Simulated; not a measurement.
# Mg2CdS: a trial structure relaxed

Aim: relax a trial structure of Mg2CdS and see where it ends.

Computed with an electronic-structure code (DFT PBE, scalar-relativistic, plane waves, PAW, unless a step's input says otherwise).

### Step 1. The system as given

It takes space group P6/mmm (No. 191, hexagonal). Conventional cell: a = 4.050 Å, b = 4.050 Å, c = 6.812 Å, α = 90.00°, β = 90.00°, γ = 120.00°. Mg (site symmetry 6mm) is surrounded by 1 S at 1.51 Å. Cd (site symmetry 6/mmm) is surrounded by 2 Mg at 1.90 Å. S (site symmetry 6/mmm) is surrounded by 2 Mg at 1.51 Å.

Coordinates:

```
Mg Cd S
1.0
     4.05027    0.00000    0.00000
    -2.02514    3.50764    0.00000
     0.00000    0.00000    6.81154
Mg Cd S
2 1 1
Direct
  0.00000 0.00000 0.77841
  0.00000 0.00000 0.22159
  0.00000 0.00000 0.50000
  0.00000 0.00000 0.00000
```

A structure generator made this guess: random cell by space group and Wyckoff sites (P6/mmm, No. 191). Lengths come from tabulated atomic sizes and are only a guess.

### Step 2. A first look at the guess

File input.yaml:

```yaml
crystal:
  lattice:
    - [4.05027094, 0.0, 0.0]
    - [-2.02513547, 3.50763753, 0.0]
    - [0.0, 0.0, 6.81154057]
  atoms:
    - { symbol: Mg, position: [0.0, 0.0, 0.77841138] }
    - { symbol: Mg, position: [0.0, 0.0, 0.22158862] }
    - { symbol: Cd, position: [0.0, 0.0, 0.5] }
    - { symbol: S, position: [0.0, 0.0, 0.0] }
basis:
  ecutwfc: 420
kpoints:
  mp_grid: { grid: [6, 6, 4] }
hamiltonian:
  xc: pbe
scf:
  occupations: { method: gaussian, width: 0.1 }
  lower_state_search: "off"
output:
  forces: true
  stress: true
  eigenvalues: true
```

On the command line:

```console
$ dft run input.yaml --threads 1 --pin off --max-ram 2560MiB --backend cpu --events-out ev --progress --plain --runs-dir out
```

Log, shortened:

```text
[...]
SCF converged after 7 iterations
Free energy (F): -12978.185630 eV
[...]
E sigma→0 (E₀):  -12978.183497 eV
Entropy (-TS):   -0.004267 eV (-1.067 meV/atom)
Fermi energy:    6.920777 eV
[...]
--- Forces (eV/Å), atoms counted from 1 ---
  atom   1  Mg     0.00000000     0.00000000   -26.57662028
  atom   2  Mg     0.00000000     0.00000000    26.57662028
  atom   3  Cd     0.00000000     0.00000000     0.00000000
  atom   4  S     -0.00000000     0.00000000     0.00000000
[...]
--- Stress (GPa, compression-positive) ---
       -3.496854      -0.000000       0.000000
        0.000000      -3.496854       0.000000
        0.000000       0.000000     272.741156
  P = ⅓ Tr σ = 88.5825 GPa (885.825 kbar)
--- Band table (eV; the first three rows and the last of 21) ---
[...]
```

It took 3.4 s on 1 thread of Arm Neoverse V1, shared host; peak memory 0.36 GiB.

The probe gives pressure 88.6 GPa, largest force 26.58 eV/Å, gap on this mesh none (metal). A guess like this is first relaxed loosely on the coarse mesh.

[end of part 1 of 4]
